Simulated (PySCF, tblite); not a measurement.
**C6H11N3: geometry, infrared bands and NMR shifts**

What infrared bands and NMR shifts should C6H11N3 (`CC(C)(C)n1nccn1`) show?

Programs: tblite 0.8.0 and PySCF 2.14.0, with density-fitted response routines of our own. Each step states its level of theory. These are calculated values for one molecule in the gas phase, unless marked as measured. Atoms count from 0, in the outputs and in this text.

## Step 1: The starting structure

20 atoms, charge 0, multiplicity 1; geometry from: force field or distance geometry start.

Bonds of the start (Å): C0–C1 1.51, C1–C2 1.51, C1–C3 1.53, C1–N4 1.46, N4–N5 1.33, N5–C6 1.35, C6–C7 1.40, C7–N8 1.37, N8–N4 1.35, C0–H9 1.11, C0–H10 1.10, C0–H11 1.10, C2–H12 1.14, C2–H13 1.11, C2–H14 1.13, C3–H15 1.07, C3–H16 1.10, C3–H17 1.13, C6–H18 1.09, C7–H19 1.08.

## Step 2: Geometry optimisation with GFN2-xTB

Job settings and geometry (Å):

```
{"job": {"kind": "relax", "xc": "GFN2-xTB", "basis": "xTB"}, "charge": 0, "multiplicity": 1}
C     -1.259800     0.895800    -1.107900
C     -0.711500    -0.058900    -0.068600
C     -1.451900     0.234700     1.220100
C     -0.974200    -1.491200    -0.526100
N      0.730400     0.089800     0.075900
N      1.443100     1.144900    -0.292300
C      2.737200     0.899500    -0.012000
C      2.826200    -0.374900     0.557900
N      1.544200    -0.852900     0.584700
H     -2.084800     0.388000    -1.652200
H     -1.709500     1.729700    -0.542500
H     -0.472600     1.290900    -1.771000
H     -2.565000     0.202100     0.984700
H     -1.208000    -0.484500     2.024300
H     -1.273000     1.281300     1.604100
H     -1.152500    -1.513400    -1.584700
H     -1.748800    -1.962900     0.094200
H     -0.011400    -2.060000    -0.332400
H      3.612300     1.529300    -0.155800
H      3.724600    -0.876800     0.896400
```

Launch:

```
$ OMP_NUM_THREADS=1 python probes_run.py task.json out
```

This one command runs all jobs of the session in turn.

The log of the run:

```text
step      E/eV     max force
  0    -739.95463    3.305
  1    -740.25391    1.225
  2    -740.33433    0.639
  3    -740.39245    0.629
  4    -740.43585    0.496
  5    -740.46686    0.424
  6    -740.49358    0.388
  7    -740.51549    0.303
  8    -740.53042    0.267
  9    -740.54204    0.264
 10    -740.55375    0.278
 11    -740.56498    0.268
 12    -740.57475    0.224
 13    -740.58316    0.257
 14    -740.59150    0.218
 15    -740.60071    0.269
 16    -740.60979    0.208
 17    -740.61647    0.168
 18    -740.62063    0.138
 19    -740.62401    0.161
 20    -740.62810    0.193
 21    -740.63422    0.270
 22    -740.64222    0.263
 23    -740.64997    0.196
 24    -740.65617    0.198
 25    -740.66188    0.183
 26    -740.67001    0.217
 27    -740.68355    0.279
 28    -740.69982    0.355
 29    -740.71384    0.306
 30    -740.71631    0.348
 31    -740.72616    0.185
 32    -740.72990    0.113
 33    -740.73241    0.105
 34    -740.73771    0.093
 35    -740.73927    0.095
 36    -740.74146    0.112
 37    -740.74362    0.114
 38    -740.74620    0.088
 39    -740.74826    0.092
 40    -740.75048    0.086
 41    -740.75232    0.115
 42    -740.75402    0.128
 43    -740.75581    0.123
 44    -740.75750    0.131
 45    -740.75935    0.105
 46    -740.76108    0.077
 47    -740.76244    0.080
 48    -740.76387    0.098
 49    -740.76541    0.094
 50    -740.76666    0.075
 51    -740.76766    0.077
 52    -740.76839    0.053
 53    -740.76882    0.043
 54    -740.76917    0.046
 55    -740.76961    0.060
 56    -740.77010    0.056
 57    -740.77051    0.042
 58    -740.77081    0.035
 59    -740.77111    0.043
 60    -740.77156    0.050
 61    -740.77216    0.050
 62    -740.77271    0.044
 63    -740.77304    0.043
 64    -740.77324    0.034
 65    -740.77339    0.028
 66    -740.77351    0.019
 67    -740.77358    0.017
 68    -740.77364    0.019
 69    -740.77371    0.020
 70    -740.77380    0.022
 71    -740.77389    0.024
 72    -740.77400    0.023
 73    -740.77412    0.021
 74    -740.77423    0.023
 75    -740.77432    0.023
 76    -740.77440    0.024
 77    -740.77448    0.022
 78    -740.77457    0.020
 79    -740.77464    0.015
 80    -740.77469    0.011
 81    -740.77471    0.009
```

The steps of the relaxation: (not every step is listed)

| step | energy from step 0 (eV) | largest force (eV/Å) |
| --- | --- | --- |
| 0 | 0.0000 | 3.3051 |
| 1 | -0.2993 | 1.2253 |
| 2 | -0.3797 | 0.6393 |
| 3 | -0.4378 | 0.6292 |
| 4 | -0.4812 | 0.4963 |
| 5 | -0.5122 | 0.4242 |
| 6 | -0.5389 | 0.3882 |
| 7 | -0.5609 | 0.3033 |
| 8 | -0.5758 | 0.2671 |
| 14 | -0.6369 | 0.2176 |
| 20 | -0.6735 | 0.1929 |
| 26 | -0.7154 | 0.2172 |
| 32 | -0.7753 | 0.1131 |
| 38 | -0.7916 | 0.0878 |
| 44 | -0.8029 | 0.1307 |
| 50 | -0.8120 | 0.0752 |
| 56 | -0.8155 | 0.0563 |
| 62 | -0.8181 | 0.0437 |
| 68 | -0.8190 | 0.0186 |
| 74 | -0.8196 | 0.0227 |
| 76 | -0.8198 | 0.0235 |
| 77 | -0.8199 | 0.0218 |
| 78 | -0.8199 | 0.0195 |
| 79 | -0.8200 | 0.0151 |
| 80 | -0.8201 | 0.0108 |
| 81 | -0.8201 | 0.0088 |

Close pairs (by a distance rule), those that changed most:

| bond | before (Å) | after (Å) | change (Å) |
| --- | --- | --- | --- |
| C2–H12 | 1.138 | 1.087 | -0.052 |
| C3–H17 | 1.135 | 1.086 | -0.049 |
| C7–N8 | 1.368 | 1.325 | -0.043 |
| C2–H14 | 1.129 | 1.088 | -0.041 |
| N4–N8 | 1.345 | 1.309 | -0.036 |
| C0–H9 | 1.111 | 1.086 | -0.025 |
| N5–C6 | 1.347 | 1.326 | -0.021 |
| C2–H13 | 1.106 | 1.087 | -0.019 |

The end geometry stands in the next job.

## Step 3: Vibrational analysis with GFN2-xTB

Job settings and geometry (Å):

```
{"job": {"kind": "ir", "xc": "GFN2-xTB", "basis": "xTB"}, "charge": 0, "multiplicity": 1}
C     -1.232230     0.928413    -1.095537
C     -0.705350    -0.092054    -0.092628
C     -1.331086     0.125265     1.288515
C     -0.955664    -1.520048    -0.575850
N      0.727407     0.092486     0.038995
N      1.349804     1.169531    -0.361989
C      2.615132     0.976823    -0.016715
C      2.701569    -0.265415     0.611292
N      1.486409    -0.794299     0.631256
H     -2.308825     0.822937    -1.196941
H     -1.001198     1.936766    -0.765265
H     -0.770415     0.775978    -2.067398
H     -2.408624    -0.003370     1.234738
H     -0.925116    -0.592249     1.997578
H     -1.116426     1.129932     1.646612
H     -0.522090    -1.668278    -1.562191
H     -2.023408    -1.711995    -0.631713
H     -0.501125    -2.227784     0.111622
H      3.371471     1.704119    -0.225121
H      3.544619    -0.776081     1.027706
```

The log of the run:

```text
mode    cm-1     km/mol
  1      -6.7      0.03
  2     134.2      0.59
  3     165.1      0.04
  4     201.3      0.59
  5     225.5      0.15
  6     235.1      0.09
  7     324.0      2.06
  8     326.8      1.79
  9     334.3      0.99
 10     446.3      3.28
 11     483.5      3.00
 12     629.1      0.29
 13     642.6      0.04
 14     685.5      6.13
 15     827.2      5.21
 16     835.6      0.08
 17     860.9      0.24
 18     942.1     11.59
 19     958.7      1.78
 20     962.0      5.27
 21     967.1      0.24
 22     975.6     20.49
 23    1033.8      0.11
 24    1035.5      0.80
 25    1089.5     31.47
 26    1099.4     12.36
 27    1194.5      4.83
 28    1242.1     22.66
 29    1258.5     34.99
 30    1322.7     45.57
 31    1341.8     26.99
 32    1348.1     41.77
 33    1395.2     10.12
 34    1399.5      8.05
 35    1403.1      7.11
 36    1420.5      4.02
 37    1469.5      0.12
 38    1481.5     14.20
 39    1484.0      4.84
 40    1485.7      7.87
 41    1486.3      1.53
 42    1491.1     15.86
 43    1505.2      6.68
 44    3036.0     21.83
 45    3039.7     10.14
 46    3045.2     12.93
 47    3047.0      1.78
 48    3049.4      3.03
 49    3051.2     39.82
 50    3055.3     71.83
 51    3059.9     15.62
 52    3063.9     16.72
 53    3185.3     14.79
 54    3196.7     35.04
```

Hardware: 1 thread of Arm Neoverse V2, shared host.

Which atoms move in the most intense modes:

| cm⁻¹ | km/mol | atoms |
| --- | --- | --- |
| 1090 | 31.5 | H18 23 %, H19 16 %, N8 16 %, N5 15 % |
| 1258 | 35.0 | C1 53 % |
| 1323 | 45.6 | N4 31 %, N8 22 %, N5 16 %, C1 12 % |
| 1342 | 27.0 | N4 39 %, N5 21 %, N8 13 %, C6 10 % |
| 1348 | 41.8 | N4 37 %, C7 16 %, C6 12 %, C1 11 % |
| 3051 | 39.8 | H11 69 %, H12 15 % |
| 3055 | 71.8 | H16 47 %, H9 28 %, H12 16 % |
| 3197 | 35.0 | H18 55 %, H19 36 % |

## Step 4: NMR shieldings: PBE0/pcSseg-1

Settings changed since step 3:

```diff
@@ -1,2 +1,2 @@
-{"job": {"kind": "ir", "xc": "GFN2-xTB", "basis": "xTB"}, "charge": 0, "multiplicity": 1}
+{"job": {"kind": "nmr", "xc": "PBE0", "basis": "pcSseg-1"}, "charge": 0, "multiplicity": 1}
 C     -1.232230     0.928413    -1.095537
```

Method: GIAO PBE0/pcSseg-1 NMR shielding, non-relativistic, gas phase.

The log of the run:

```text
coarse grid: 16528 points
cycle   1  E = -398.8509342742  dE =  1.543e+00  |g| = 5.798e-01  |ddm| = 4.003e+00
cycle   2  E = -398.7787877241  dE =  7.215e-02  |g| = 8.603e-01  |ddm| = 9.887e-01
cycle   3  E = -398.9224248459  dE = -1.436e-01  |g| = 1.518e-01  |ddm| = 6.319e-01
cycle   4  E = -398.9272405354  dE = -4.816e-03  |g| = 5.276e-02  |ddm| = 1.751e-01
cycle   5  E = -398.9278765143  dE = -6.360e-04  |g| = 1.301e-02  |ddm| = 4.976e-02
cycle   6  E = -398.9279083247  dE = -3.181e-05  |g| = 4.109e-03  |ddm| = 1.138e-02
cycle   7  E = -398.9279118855  dE = -3.561e-06  |g| = 8.489e-04  |ddm| = 3.430e-03
final grid: 159320 points
cycle   8  E = -398.9796600451  dE = -7.160e-05  |g| = 9.183e-03  |ddm| = 5.366e-02
cycle   9  E = -398.9796550263  dE =  5.019e-06  |g| = 1.021e-02  |ddm| = 1.817e-02
cycle  10  E = -398.9796807417  dE = -2.572e-05  |g| = 2.110e-03  |ddm| = 1.038e-02
cycle  11  E = -398.9796817395  dE = -9.978e-07  |g| = 4.401e-04  |ddm| = 2.034e-03
cycle  12  E = -398.9796817757  dE = -3.623e-08  |g| = 1.286e-04  |ddm| = 3.784e-04
cycle  13  E = -398.9796817794  dE = -3.606e-09  |g| = 2.812e-05  |ddm| = 1.285e-04
cycle  14  E = -398.9796817795  dE = -1.540e-10  |g| = 5.577e-06  |ddm| = 2.577e-05
converged SCF energy = -398.9796817795

GIAO shielding tensors (ppm)
atom      isotropic    diamagn.    paramagn.     s11        s22        s33       span
  0 C      157.147     248.002     -90.856    144.311    146.745    180.384     36.073
  1 C      127.097     241.819    -114.722    111.625    113.372    156.293     44.669
  2 C      153.741     247.346     -93.605    135.852    140.074    185.298     49.446
  3 C      155.634     247.884     -92.250    139.830    143.241    183.831     44.002
  4 N      -29.391     336.584    -365.975   -135.408    -26.793     74.029    209.437
  5 N      -88.964     324.635    -413.599   -328.424   -128.096    189.626    518.050
  6 C       50.395     255.876    -205.481    -31.711     49.963    132.934    164.644
  7 C       48.153     255.848    -207.695    -37.016     49.229    132.247    169.264
  8 N      -87.972     324.331    -412.302   -326.567   -133.061    195.714    522.281
  9 H       30.461      30.678      -0.217     26.340     28.832     36.211      9.871
 10 H       29.055      31.033      -1.978     24.512     27.309     35.344     10.832
 11 H       30.024      31.234      -1.210     26.772     27.092     36.208      9.436
 12 H       30.490      30.911      -0.421     26.984     27.656     36.830      9.846
 13 H       29.816      30.984      -1.168     25.354     28.740     35.352      9.998
 14 H       30.396      31.086      -0.690     26.529     28.651     36.009      9.480
 15 H       30.426      31.278      -0.851     26.794     28.088     36.397      9.604
 16 H       30.480      30.884      -0.404     26.707     28.286     36.447      9.740
 17 H       28.893      31.015      -2.122     23.817     27.981     34.880     11.064
 18 H       24.161      31.163      -7.002     21.803     25.112     25.568      3.765
 19 H       23.973      31.159      -7.187     21.697     24.853     25.369      3.672
```

It took 46 s on 1 thread of Arm Neoverse V2, shared host; peak memory 0.93 GiB.

The references, computed at this level on geometries of the same kind, shield at (ppm): ¹H TMS 31.72, ¹³C TMS 186.9, ¹⁵N NH3 267.7. Their shielding less the atom's gives the shift. The references are single molecules in the gas phase, so shifts against H2O, NH3 or PH3 are not on the usual liquid scales. Atoms listed in one row are averaged.

| atoms | environment | σ (ppm) | δ (ppm) | δ scaled to CDCl3 |
| --- | --- | --- | --- | --- |
| C6, C7 | aromatic CH next to a ring nitrogen | 49.3 | 137.7 | 132.4 |
| C1 | fully substituted sp3 carbon bonded to N | 127.1 | 59.8 | 56.5 |
| C0, C2, C3 | methyl carbon | 155.5 | 31.4 | 28.7 |
| H18, H19 | hydrogen on an aromatic CH next to a ring nitrogen | 24.07 | 7.65 | 7.32 |
| H9, H10, H11, H12, H13 and 4 more | hydrogen on a methyl carbon | 30.00 | 1.71 | 1.72 |
| N5, N8 | pyridine-type nitrogen of an azole | -88.5 | 356.2 | – |
| N4 | pyrrole-type ring nitrogen | -29.4 | 297.1 | – |

The scaled column applies a straight-line fit of computed shieldings to shifts measured in CDCl3 (root-mean-square error 0.16 ppm for H, 1.9 ppm for C).

Charges from the same density, by scheme (e):

| atoms | Mulliken | IAO | Hirshfeld | ESP fit |
| --- | --- | --- | --- | --- |
| C0, C2, C3 | -0.14 | -0.42 | -0.12 | -0.46 |
| C1 | -0.32 | 0.15 | 0.08 | 0.32 |
| N4 | -0.20 | 0.15 | 0.11 | 0.70 |
| N5, N8 | -0.21 | -0.24 | -0.12 | -0.47 |
| C6, C7 | 0.05 | -0.11 | -0.04 | -0.08 |

Mayer bond orders: C0–C1 1.04, C1–C2 1.01, C1–C3 1.02, C1–N4 0.78, N4–N5 1.25, N5–C6 1.48, C6–C7 1.34, C7–N8 1.48, N8–N4 1.24.

Ring of atoms N4, N5, C6, C7, N8: NICS(0) -13.8, NICS(1) -13.7, NICS(1)zz -34.2 ppm.

Orbitals, density, ELF and potential are computed afterwards from the orbital file.

Frontier orbitals at PBE0/pcSseg-1, with the share of their density that lies nearest to each atom:

| orbital | energy (eV) | lies on |
| --- | --- | --- |
| HOMO | -7.49 | C6, C7 about 25 % each; N4 27 % |
| LUMO | 0.15 | N4, N5, N8 about 25 % each; C6, C7 about 8 % each |

ELF in a plane through or near 9 of the atoms.

Ten even steps from '0' (0.00) to '9' (1.00):
```
0000000000000000000000000000
0000000000000000000000000000
0000000000000000000000000000
0000000000000000000000000000
0000032000352027610000000000
0000699202786038720000000000
0003999825899115422320000000
0003999857457102323430000000
0000598238446236621210000000
0000015763263744430000000000
0000015762263743430000000000
0000588418456249857973000000
0004999847247036259998000000
0004999825898068569999000000
0000698202895089954783000000
0000032001451089831110000000
0000000000000024300000000000
0000000000000000000000000000
0000000000000000000000000000
0000000000000000000000000000
```
The map spans 12.2 Å across and 9.5 Å up, centred on the molecule. Atoms in the plane (x, y in Å): C1 (0.7, 0.0), N4 (-0.7, 0.0), N5 (-1.4, -1.1), C6 (-2.7, -0.7), C7 (-2.7, 0.7), N8 (-1.4, 1.1), H9 (2.3, -1.4), H18 (-3.5, -1.4), H19 (-3.5, 1.4).

On the surface of density 0.002 e/bohr³ the electrostatic potential runs from -1.36 V near N8 to 0.96 V near H19.

## Step 5: Summary of results

| quantity | value |
| --- | --- |
| strongest single infrared mode (GFN2-xTB) | 3055 cm⁻¹, 72 km/mol |
| zero-point energy (GFN2-xTB) | 105.8 kcal/mol |
| ¹³C shifts against TMS (PBE0/pcSseg-1) | 137.7, 59.8, 31.4 ppm |
| ¹H shifts against TMS (PBE0/pcSseg-1) | 7.65, 1.71 ppm |
| ¹⁵N shifts against NH3 (PBE0/pcSseg-1) | 356.2, 297.1 ppm |
| surface potential, least and greatest | -1.36 V and 0.96 V |

In words: The optimisation took 81 steps and gained 0.820 eV; among the bonded pairs, C2–H12 changed most, from 1.138 to 1.087 Å. The lowest mode is slightly imaginary (7i cm⁻¹), a soft motion within the noise of the Hessian, so the minimum is not strictly shown. The strongest single mode, at 3055 cm⁻¹, moves mainly H16 and H9. Unscaled tight-binding wavenumbers are off by several per cent, some by more. Its intensities can rank the bands wrongly. H18, H19 (mean) (hydrogen on an aromatic CH next to a ring nitrogen) lies farthest downfield among hydrogen, at 7.65 ppm; aromatic region. At PBE0/pcSseg-1: The widest tensor belongs to N5, N8: span 520 ppm, with a paramagnetic part of -413 ppm. NICS(1)zz of -34 ppm above the planar ring from N4 marks a diatropic (aromatic) ring current.
